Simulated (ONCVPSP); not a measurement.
# An ONCV potential for Cl, from input to tests

Aim: build the potential from the settings below, then test how well it stands in for the atom: other configurations, scattering, ghost states and the plane-wave cutoff that it needs.

Method: ONCVPSP 4.0.1.1 (patched build), PBEsol, scalar-relativistic.

## Step 1: The atom and the settings

The settings as typed:

```
element                 : chlorine (Cl, Z = 17)
type                    : optimised norm-conserving Vanderbilt (ONCV)
frozen core             : [Ne]
valence charge          : 7
reference configuration : 3s2 3p5
partial waves           : 3s: rc 1.25 bohr, ncon 5, nbas 9, qcut 4.8 1/bohr, 2 projectors, debl 1.2 Ha; 3p: rc 1.00 bohr, ncon 4, nbas 8, qcut 8.8 1/bohr, 1 projector; d scattering state at 0.27 Ha: rc 1.30 bohr, ncon 4, nbas 8, qcut 8.2 1/bohr, 3 projectors, debl 1 Ha
local potential         : polynomial inside 0.70 bohr (lpopt 5, dvloc0 3 Ha)
core correction         : not asked for
```

The nodes and maxima of the atom's own shells, from an earlier all-electron run, set the scale for the radii.

All-electron outer shells of the reference configuration (PBEsol, scalar-relativistic, ld1.x):

```json
{"shell": "2s", "level (eV)": "-252.19", "outermost node (bohr)": "0.12", "outermost maximum (bohr)": "0.36"}
{"shell": "2p", "level (eV)": "-191.42", "outermost node (bohr)": "–", "outermost maximum (bohr)": "0.30"}
{"shell": "3s", "level (eV)": "-20.62", "outermost node (bohr)": "0.56", "outermost maximum (bohr)": "1.27"}
{"shell": "3p", "level (eV)": "-8.56", "outermost node (bohr)": "0.53", "outermost maximum (bohr)": "1.43"}
```

## Step 2: Generation

Input file Cl.dat:

```
# ATOM AND REFERENCE CONFIGURATION
# atsym  z   nc   nv     iexc    psfile
  Cl 17.00    3    2  -116133      upf
#
#   n    l    f
    1    0    2.00
    2    0    2.00
    2    1    6.00
    3    0    2.00
    3    1    5.00
#
# PSEUDOPOTENTIAL AND OPTIMIZATION
# lmax
    2
#
#   l,   rc,      ep,       ncon, nbas, qcut
    0    1.25    0.00    5    9    4.80
    1    1.00    0.00    4    8    8.80
    2    1.30    0.27    4    8    8.20
#
# LOCAL POTENTIAL
# lloc, lpopt,  rc(5),   dvloc0
    4    5    0.70    3.00
#
# VANDERBILT-KLEINMAN-BYLANDER PROJECTORs
# l, nproj, debl
    0    2    1.20
    1    1    2.20
    2    3    1.00
#
# MODEL CORE CHARGE
# icmod, fcfact, rcfact
    0    0.00    0.00
#
# LOG DERIVATIVE ANALYSIS
# epsh1, epsh2, depsh
   -2.00    5.00    0.02
#
# OUTPUT GRID
# rlmax, drl
    6.00    0.01
#
# TEST CONFIGURATIONS
# ncnf
    4
# nvcnf
#   n    l    f
    2
    3    0    2.00
    3    1    4.00
#
    2
    3    0    2.00
    3    1    3.00
#
    2
    3    0    2.00
    3    1    2.00
#
    2
    3    0    1.00
    3    1    6.00
#
```

Run with:

```sh
$ oncvpsp.x < Cl.dat > Cl.out
```

What the program wrote to Cl.out (without the consistency checks and plot data):

```text
ONCVPSP  (Optimized Norm-Conservinng Vanderbilt PSeudopotential)
scalar-relativistic version 4.0.1.1, modified

#   n    l    f        energy (Ha)
    1    0    2.00    -1.0094387E+02
    2    0    2.00    -9.2678490E+00
    2    1    6.00    -7.0345537E+00
    3    0    2.00    -7.5771173E-01
    3    1    5.00    -3.1463270E-01

Reference configufation results
  iterations    23
  all-electron total energy (Ha)   -4.60740811D+02

Begin loop to  construct optimized pseudo wave functions
and semi-local pseudopoentials for all angular momenta

   Wellstate for l =  0  n =  4
     eigenvalue =   0.4423
     asymptotic potential =   0.9423
     half-point radius =  3.9200

Calculating optimized projector #   1

 for l=   0

    Fraction of norm inside rc  0.342752
    Optimizing pswf for qcut=   4.81 a_B^-1,  ecut=  11.58 Ha
    Residual kinetic energy error=  7.02D-03 Ha

    Energy error per electron        Cutoff
         Ha          eV             Ha
         0.01000     0.27211       10.82
         0.00100     0.02721       27.15
         0.00010     0.00272       88.42
         0.00001     0.00027      117.61

Calculating optimized projector #   2

 for l=   0

    Fraction of norm inside rc  0.092336
    Optimizing pswf for qcut=   4.81 a_B^-1,  ecut=  11.58 Ha
    Residual kinetic energy error=  4.91D-03 Ha

    Energy error per electron        Cutoff
         Ha          eV             Ha
         0.01000     0.27211        9.61
         0.00100     0.02721       47.32
         0.00010     0.00272      165.67
         0.00001     0.00027      192.59

Calculating optimized projector #   1

 for l=   1

    Fraction of norm inside rc  0.110933
    Optimizing pswf for qcut=   8.80 a_B^-1,  ecut=  38.70 Ha
    Residual kinetic energy error=  2.46D-03 Ha

    Energy error per electron        Cutoff
         Ha          eV             Ha
         0.01000     0.27211       24.05
         0.00100     0.02721       99.79
         0.00010     0.00272      199.85
         0.00001     0.00027      271.30

   Wellstate for l =  2  n =  3
     eigenvalue =   0.2700
     asymptotic potential =   0.7700
     half-point radius =  5.0144

   Wellstate for l =  2  n =  4
     eigenvalue =   1.2700
     asymptotic potential =   1.7700
     half-point radius =  3.6227

   Wellstate for l =  2  n =  5
     eigenvalue =   2.2700
     asymptotic potential =   2.7700
     half-point radius =  3.9039

Calculating optimized projector #   1

 for l=   2

    Fraction of norm inside rc  0.111867
    Optimizing pswf for qcut=   8.20 a_B^-1,  ecut=  33.65 Ha
    Residual kinetic energy error=  1.25D-04 Ha

    Energy error per electron        Cutoff
         Ha          eV             Ha
         0.01000     0.27211       17.82
         0.00100     0.02721       26.67
         0.00010     0.00272       35.08
         0.00001     0.00027      124.03

Calculating optimized projector #   2

 for l=   2

    Fraction of norm inside rc  0.186904
    Optimizing pswf for qcut=   8.20 a_B^-1,  ecut=  33.65 Ha
    Residual kinetic energy error=  5.11D-04 Ha

    Energy error per electron        Cutoff
         Ha          eV             Ha
         0.01000     0.27211       23.39
         0.00100     0.02721       31.58
         0.00010     0.00272       49.42
         0.00001     0.00027       96.04

Calculating optimized projector #   3

 for l=   2

    Fraction of norm inside rc  0.121955
    Optimizing pswf for qcut=   8.20 a_B^-1,  ecut=  33.65 Ha
    Residual kinetic energy error=  9.75D-04 Ha

    Energy error per electron        Cutoff
         Ha          eV             Ha
         0.01000     0.27211       25.22
         0.00100     0.02721       33.41
         0.00010     0.00272       48.84
         0.00001     0.00027      121.44

Construct Vanderbilt / Kleinmman-Bylander projectors

B matrix Hermiticity error, ll=   0
   1   2    6.9939E-05

  Orthonormal projector coefficients  2.8806E+01  6.1243E+00

B matrix Hermiticity error, ll=   2
   1   2    2.8847E-05
   1   3   -5.3828E-05
   2   3    4.1707E-05

  Orthonormal projector coefficients -1.4944E+02 -3.8390E+00 -2.2307E+00

Pseudoatom total energy  -14.902559

Diagnostic tests using Vanderbilt-Kleinman-Bylander pseudopotentials
  1 or more projectors used as specified by nproj input data

   l    rcore       rmatch      e in        delta e   norm test  slope test

   0   1.2534953   1.2915542  -0.7577117  -0.0000079   1.0000463   1.0004190
   0   1.2534953   1.2915542   0.4422883   0.0000070   1.0001946   1.0001946

   1   1.0046099   1.0351120  -0.3146327   0.0000195   1.0000336   1.0000200

   2   1.3070993   1.3467857   0.2700000   0.0000170   1.0000821   1.0000821
   2   1.3070993   1.3467857   1.2700000   0.0000186   1.0001183   1.0001183
   2   1.3070993   1.3467857   2.2700000   0.0000099   1.0001696   1.0001696

 Testing for bound ghosts
   n   l    E NL Schr. Eq   E Basis Diag.   E Cutoff

   1   0       -0.757720       -0.746083    220.76

   2   1       -0.314613       -0.184753    217.31

       2                      -37.522764    258.17  WARNING - GHOST(-)

 Testing for highly-localized positive-energy ghosts
       l    <radius>/rc     E Basis Diag.   E Cutoff

       0        0.571038        3.412048    220.76  WARNING - GHOST(+)

Test configuration 0

   n   l     f        eae           eps        diff
   1   0  2.0000 -100.94387123
   2   0  2.0000   -9.26784896
   2   1  6.0000   -7.03455371
   3   0  2.0000   -0.75771173   -0.75771961   -7.88D-06
   3   1  5.0000   -0.31463270   -0.31461317    1.95D-05

    Total energies and differences
      AE_ref= -4.60740811D+02  AE_tst= -4.60740811D+02  dif=  0.00D+00
      PS_ref= -1.49025586D+01  PS_tst= -1.49025586D+01  dif=  7.11D-15
      PSP excitation error= -7.11D-15

Test configuration 1

   n   l     f        eae           eps        diff
   1   0  2.0000 -101.42459736
   2   0  2.0000   -9.73857525
   2   1  6.0000   -7.50641650
   3   0  2.0000   -1.17629622   -1.17565507    6.41D-04
   3   1  4.0000   -0.71222314   -0.71174119    4.82D-04

    Total energies and differences
      AE_ref= -4.60740811D+02  AE_tst= -4.60232365D+02  dif=  5.08D-01
      PS_ref= -1.49025586D+01  PS_tst= -1.43942796D+01  dif=  5.08D-01
      PSP excitation error=  1.67D-04

Test configuration 2

   n   l     f        eae           eps        diff
   1   0  2.0000 -101.99702832
   2   0  2.0000  -10.29145545
   2   1  6.0000   -8.06143662
   3   0  2.0000   -1.64725619   -1.64525898    2.00D-03
   3   1  3.0000   -1.16248711   -1.16099267    1.49D-03

    Total energies and differences
      AE_ref= -4.60740811D+02  AE_tst= -4.59299011D+02  dif=  1.44D+00
      PS_ref= -1.49025586D+01  PS_tst= -1.34617914D+01  dif=  1.44D+00
      PSP excitation error=  1.03D-03

Test configuration 3

   n   l     f        eae           eps        diff
   1   0  2.0000 -102.65275710
   2   0  2.0000  -10.91661281
   2   1  6.0000   -8.68988166
   3   0  2.0000   -2.16031144   -2.15610611    4.21D-03
   3   1  2.0000   -1.65602073   -1.65290727    3.11D-03

    Total energies and differences
      AE_ref= -4.60740811D+02  AE_tst= -4.57893165D+02  dif=  2.85D+00
      PS_ref= -1.49025586D+01  PS_tst= -1.20580996D+01  dif=  2.84D+00
      PSP excitation error=  3.19D-03

Test configuration 4

   n   l     f        eae           eps        diff
   1   0  2.0000 -100.99391921
   2   0  2.0000   -9.31767071
   2   1  6.0000   -7.08366298
   3   0  1.0000   -0.78183117   -0.78148069    3.50D-04
   3   1  6.0000   -0.33460101   -0.33443211    1.69D-04

    Total energies and differences
      AE_ref= -4.60740811D+02  AE_tst= -4.60295637D+02  dif=  4.45D-01
      PS_ref= -1.49025586D+01  PS_tst= -1.44574503D+01  dif=  4.45D-01
      PSP excitation error=  6.63D-05
```

It took 5.2 s on 1 thread of Neoverse-N1, shared host.

Partial waves on a coarse radial grid (AE all-electron, PS pseudo):

| r (bohr) | 3p AE | 3p PS |
| --- | --- | --- |
| 0.065 | -0.1091 | 0.0061 |
| 0.130 | -0.2572 | 0.0248 |
| 0.195 | -0.3439 | 0.0560 |
| 0.260 | -0.3584 | 0.0963 |
| 0.325 | -0.3155 | 0.1401 |
| 0.390 | -0.2341 | 0.1837 |
| 0.455 | -0.1306 | 0.2275 |
| 0.520 | -0.0171 | 0.2732 |
| 0.585 | 0.0977 | 0.3197 |
| 0.650 | 0.2079 | 0.3636 |
| 0.715 | 0.3100 | 0.4045 |
| 0.780 | 0.4021 | 0.4472 |
| 0.845 | 0.4833 | 0.4977 |
| 0.910 | 0.5533 | 0.5554 |
| 0.975 | 0.6124 | 0.6124 |
| 1.040 | 0.6608 | 0.6608 |
| 1.105 | 0.6994 | 0.6994 |
| 1.170 | 0.7290 | 0.7290 |
| 1.235 | 0.7504 | 0.7504 |
| 1.300 | 0.7647 | 0.7647 |
| 1.365 | 0.7727 | 0.7726 |
| 1.430 | 0.7751 | 0.7751 |
| 1.495 | 0.7729 | 0.7729 |
| 1.560 | 0.7667 | 0.7667 |
| 1.625 | 0.7571 | 0.7571 |
| 1.690 | 0.7449 | 0.7449 |

## Step 3: The configuration tests of the same run

Excitation and ionisation energies from 3s2 3p5, with the error of the potential.

```csv
valence configuration,charge,ΔE all-electron (eV),error AE − PS (meV)
3s2 3p4,+1,13.836,+4.5
3s2 3p3,+2,39.233,+28
3s2 3p2,+3,77.488,+87
3s1 3p6,0,12.114,+1.8
```

## Step 4: Logarithmic derivatives

Taken from the files of the generation run. The phase is arctan(r·R′/R) of the radial function R, unwrapped, with energies in Ha. A pole is an energy at which the radial function vanishes at the test radius. The pseudo phase is shifted by a multiple of π to meet the all-electron one at the reference energy. Levels narrower than the energy grid can be missing from the poles. The last column is the largest difference on the grid between −0.5 and +0.5 Ha.

```tsv
channel	radius (bohr)	reference (Ha)	poles AE	poles PS	window around the reference with phases within 0.05 rad (Ha)	largest difference near zero (rad)
s	1.27	-0.76	3.89	3.10, 4.42	below 3.1	0.000
p	1.02	-0.31	none	4.36	below 0.8	0.018
d	1.32	0.27	3.53	3.53	the whole range	0.000
```

Phases (rad) along the scan:

| E (Ha) | p AE | p PS | s AE | s PS |
| --- | --- | --- | --- | --- |
| -1.98 | 0.795 | 0.756 | 0.219 | 0.218 |
| -1.62 | 0.697 | 0.668 | -0.087 | -0.088 |
| -1.26 | 0.578 | 0.559 | -0.403 | -0.404 |
| -0.90 | 0.433 | 0.424 | -0.676 | -0.676 |
| -0.54 | 0.261 | 0.259 | -0.884 | -0.884 |
| -0.18 | 0.063 | 0.063 | -1.038 | -1.038 |
| 0.18 | -0.147 | -0.157 | -1.151 | -1.151 |
| 0.54 | -0.355 | -0.383 | -1.236 | -1.236 |
| 0.90 | -0.543 | -0.596 | -1.303 | -1.303 |
| 1.26 | -0.705 | -0.783 | -1.356 | -1.356 |
| 1.62 | -0.839 | -0.939 | -1.399 | -1.400 |
| 1.98 | -0.948 | -1.068 | -1.436 | -1.438 |
| 2.34 | -1.038 | -1.175 | -1.468 | -1.472 |
| 2.70 | -1.111 | -1.265 | -1.496 | -1.506 |
| 3.06 | -1.173 | -1.342 | -1.521 | -1.558 |
| 3.42 | -1.224 | -1.411 | -1.543 | -4.558 |
| 3.78 | -1.268 | -1.474 | -1.565 | -4.666 |
| 4.14 | -1.305 | -1.534 | -1.585 | -4.695 |
| 4.50 | -1.338 | -1.593 | -1.604 | -4.717 |
| 4.86 | -1.367 | -1.655 | -1.623 | -4.735 |

## Step 5: Convergence and ghost test

From the same output: the cutoffs (Ha) at which the residual kinetic energy of the hardest occupied pseudo-wave falls to 1 and 0.1 mHa per electron are 100 Ha and 200 Ha.

The program's own ghost test: GHOST(-) flagged for d at -1021.0 eV; GHOST(+) flagged for s at 92.8 eV.

Cutoff (Ha) at which the first wave of each channel reaches a given error (Ha per electron):

| error | s | p | d |
| --- | --- | --- | --- |
| 1.0e-02 | 10.8 | 24.1 | 17.8 |
| 3.2e-03 | 13.9 | 36.1 | 22.4 |
| 1.0e-03 | 27.1 | 99.8 | 26.7 |
| 3.2e-04 | 51.9 | 179.7 | 30.5 |
| 1.0e-04 | 88.4 | 199.9 | 35.1 |
| 3.2e-05 | 106.8 | 216.2 | 77.8 |
| 1.0e-05 | 117.6 | 271.3 | 124.0 |

## Step 6: Summary of results

| quantity | value |
| --- | --- |
| cutoffs for 1 and 0.1 mHa per electron, occupied waves | 100 Ha and 200 Ha |
| bound ghosts | d at -1021.05 eV |
| GHOST(+) flags | s at 93 eV |
| largest test error (AE − PS) | +87 meV, for 3s2 3p2 |
| largest phase difference near zero energy, channels read | 0.018 rad |

It has a bound ghost (d), a state that the atom doesn't have, and that rules the file out. By total energies transferability is fair: the largest error is 87 meV on 77.5 eV, for 3s2 3p2. That test lies far up in energy; among those under 40 eV, nearer to bonding, the largest error is 28 meV. The potential is very hard: the looser tolerance needs 100 Ha. At the looser tolerance the 3p wave is the slowest; 3s needs 27 Ha. Near zero energy the phases of the channels with partial waves agree within 0.018 rad. The program also flags highly localised states, GHOST(+) (s). All of this concerns the isolated atom, not yet a solid.
